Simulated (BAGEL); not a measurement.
**SiH2Se2 (SMILES [SiH2]1[Se][Se]1) at PBE0/def2-SVP (density fitting with qzvpp-jkfit)**

What is the energy change on altering one bond length of SiH2Se2 at PBE0/def2-SVP (density fitting with qzvpp-jkfit)? 

The calculation is run with BAGEL 1.2.2.

4 further runs of the same task are left out: 4 set aside as unsound or not needed.

## (1) The structure to begin with

The species is SiH2Se2 (5 atoms), meant as a singlet with charge 0. As SMILES, `[SiH2]1[Se][Se]1`. The coordinates come from a PBE0-D4/def2-TZVP relaxation.

Bond lengths: Si1–Se2 2.240 Å, Si1–Se3 2.240 Å, Se2–Se3 2.424 Å, Si1–H4 1.478 Å, Si1–H5 1.478 Å. Angles: Si1–Se2–Se3 57.2°, Se2–Si1–Se3 65.5°, Si1–Se3–Se2 57.3°, Se2–Si1–H4 117.6°, Se2–Si1–H5 117.6°, Se3–Si1–H4 117.6°, Se3–Si1–H5 117.7°, H4–Si1–H5 113.0°.

## (2) A single-point energy at PBE0/def2-SVP (density fitting with qzvpp-jkfit)

The input, dft.json:

```json
{ "bagel" : [

{
  "title" : "molecule",
  "basis" : "svp",
  "df_basis" : "qzvpp-jkfit",
  "angstrom" : true,
  "geometry" : [
    { "atom" : "Si", "xyz" : [      -0.285700,       0.210100,      -0.219600 ] },
    { "atom" : "Se", "xyz" : [       0.766600,      -0.161600,       1.722700 ] },
    { "atom" : "Se", "xyz" : [       1.269100,      -1.400500,      -0.298800 ] },
    { "atom" : "H", "xyz" : [      -1.702600,      -0.198700,      -0.321300 ] },
    { "atom" : "H", "xyz" : [       0.002500,       1.477000,      -0.924400 ] }
  ]
},

{
  "title" : "ks",
  "xc_func" : "pbe0"
},

{
  "title" : "print",
  "file" : "orbitals.molden",
  "orbitals" : true
}

]}
```

The run is started by

```sh
$ BAGEL_NUM_THREADS=1 BAGEL dft.json > dft.out
```

Standard output:

```text
* using 1 threads per process

  ===============================================================
  ===============================================================

  *** Geometry ***

  { "atom" : "Si", "xyz" : [     -0.539895,      0.397031,     -0.414984 ] },
  { "atom" : "Se", "xyz" : [      1.448664,     -0.305380,      3.255431 ] },
  { "atom" : "Se", "xyz" : [      2.398251,     -2.646561,     -0.564650 ] },
  { "atom" : "H", "xyz" : [     -3.217448,     -0.375489,     -0.607169 ] },
  { "atom" : "H", "xyz" : [      0.004724,      2.791125,     -1.746863 ] },

  Number of auxiliary basis functions:      696

  Since a DF basis is specified, we compute 2- and 3-index integrals:
    o Being stored without compression. Storage requirement is 0.047 GB

  Number of basis functions:       92
  Number of electrons      :       84

    * METHOD: MOLECULE                             0.53

  *** Kohn-Sham DFT ***

    * Removing 8515 points whose weight is below 1.00e-10
    * Grid points: 66015

  === Nuclear Repulsion ===
   509.9885070595

       - DIIS with orbital gradients will be used.

  === KS iteration (pbe0 / svp) ===
      0      -5007.06660480          0.14840414           0.47
      1      -4791.66385373          0.39433274           0.43
      2      -4908.00381778          0.16071434           0.43
      3      -4818.62612056          0.23663084           0.43
      4      -5078.72966619          0.10662273           0.43
      5      -5089.78132828          0.04388256           0.43
      6      -5089.20354263          0.04848917           0.43
      7      -5092.43462590          0.00725661           0.43
      8      -5092.45887244          0.00428784           0.43
      9      -5092.47030233          0.00145798           0.44
     10      -5092.47195399          0.00060655           0.44
     11      -5092.47230152          0.00019483           0.43
     12      -5092.47233000          0.00003931           0.43
     13      -5092.47233101          0.00000345           0.43
     14      -5092.47233101          0.00000112           0.44
     15      -5092.47233102          0.00000029           0.44
     16      -5092.47233102          0.00000017           0.44
     17      -5092.47233102          0.00000002           0.44
     18      -5092.47233102          0.00000001           0.44
    * SCF iteration converged.

    * Permanent dipole moment:
           (    0.503454,    -0.382825,     0.359851) a.u.

    * METHOD: KS                                   8.59

    * METHOD: PRINT                                0.02

  ===============================================================
```

Run time: 9.3 s. Hardware: 1 thread of Arm Neoverse V1, shared host; peak memory 0.38 GiB.

## (3) The distorted shape at the same level

The input, calc.json:

```json
{ "bagel" : [

{
  "title" : "molecule",
  "basis" : "svp",
  "df_basis" : "qzvpp-jkfit",
  "angstrom" : true,
  "geometry" : [
    { "atom" : "Si", "xyz" : [      -0.073190,       0.271413,      -0.204347 ] },
    { "atom" : "Se", "xyz" : [       0.979110,      -0.100287,       1.737953 ] },
    { "atom" : "Se", "xyz" : [       1.481610,      -1.339187,      -0.283547 ] },
    { "atom" : "H", "xyz" : [      -1.702600,      -0.198700,      -0.321300 ] },
    { "atom" : "H", "xyz" : [       0.215010,       1.538313,      -0.909147 ] }
  ]
},

{
  "title" : "ks",
  "xc_func" : "pbe0"
},

{
  "title" : "print",
  "file" : "orbitals.molden",
  "orbitals" : true
}

]}
```

The run is started by

```sh
$ BAGEL_NUM_THREADS=1 BAGEL calc.json > calc.out
```

Standard output:

```text
* using 1 threads per process

  ===============================================================
  ===============================================================

  *** Geometry ***

  { "atom" : "Si", "xyz" : [     -0.138309,      0.512896,     -0.386160 ] },
  { "atom" : "Se", "xyz" : [      1.850250,     -0.189515,      3.284255 ] },
  { "atom" : "Se", "xyz" : [      2.799837,     -2.530697,     -0.535826 ] },
  { "atom" : "H", "xyz" : [     -3.217448,     -0.375489,     -0.607169 ] },
  { "atom" : "H", "xyz" : [      0.406310,      2.906990,     -1.718039 ] },

  Number of auxiliary basis functions:      696

  Since a DF basis is specified, we compute 2- and 3-index integrals:
    o Being stored without compression. Storage requirement is 0.047 GB

  Number of basis functions:       92
  Number of electrons      :       84

    * METHOD: MOLECULE                             0.53

  *** Kohn-Sham DFT ***

    * Removing 8370 points whose weight is below 1.00e-10
    * Grid points: 66160

  === Nuclear Repulsion ===
   508.7325803138

       - DIIS with orbital gradients will be used.

  === KS iteration (pbe0 / svp) ===
      0      -5007.23107322          0.14813237           0.49
      1      -4792.96262726          0.39280050           0.45
      2      -4908.47588854          0.16063310           0.45
      3      -4819.89016989          0.23532315           0.44
      4      -5079.30048792          0.10668202           0.44
      5      -5089.91855621          0.04312668           0.43
      6      -5089.35495018          0.04681500           0.44
      7      -5092.42259299          0.00719929           0.45
      8      -5092.44956160          0.00399473           0.45
      9      -5092.45924557          0.00132821           0.45
     10      -5092.46059224          0.00052436           0.45
     11      -5092.46085183          0.00014011           0.45
     12      -5092.46086656          0.00003298           0.46
     13      -5092.46086752          0.00000499           0.45
     14      -5092.46086753          0.00000376           0.46
     15      -5092.46086754          0.00000026           0.45
     16      -5092.46086754          0.00000013           0.46
     17      -5092.46086754          0.00000006           0.44
     18      -5092.46086754          0.00000002           0.44
     19      -5092.46086754          0.00000001           0.44
    * SCF iteration converged.

    * Permanent dipole moment:
           (    0.388526,    -0.395681,     0.339157) a.u.

    * METHOD: KS                                   9.26

    * METHOD: PRINT                                0.02

  ===============================================================
```

Run time: 10 s. Hardware: 1 thread of Arm Neoverse V1, shared host; peak memory 0.38 GiB.

## (4) Summary of results

At PBE0/def2-SVP (density fitting with qzvpp-jkfit):

| quantity | value |
| --- | --- |
| first shape: total energy | -5092.47233 Eh |
| first shape: dipole moment | 1.85 D |
| first shape: HOMO energy | -6.14 eV |
| first shape: LUMO energy | -2.18 eV |
| first shape: HOMO–LUMO gap | 3.96 eV |
| distorted shape: total energy | -5092.46087 Eh |
| distorted shape: dipole moment | 1.65 D |
| distorted shape: HOMO energy | -6.19 eV |
| distorted shape: LUMO energy | -2.23 eV |
| distorted shape: HOMO–LUMO gap | 3.96 eV |
| energy change with the Si1–H4 bond stretched from 1.478 to 1.700 Å | 0.312 eV |

What this shows: With the Si1–H4 bond stretched from 1.478 to 1.700 Å the energy rises by 0.31 eV (7.2 kcal/mol). The first shape isn't relaxed at this level, so the change isn't measured from a minimum.
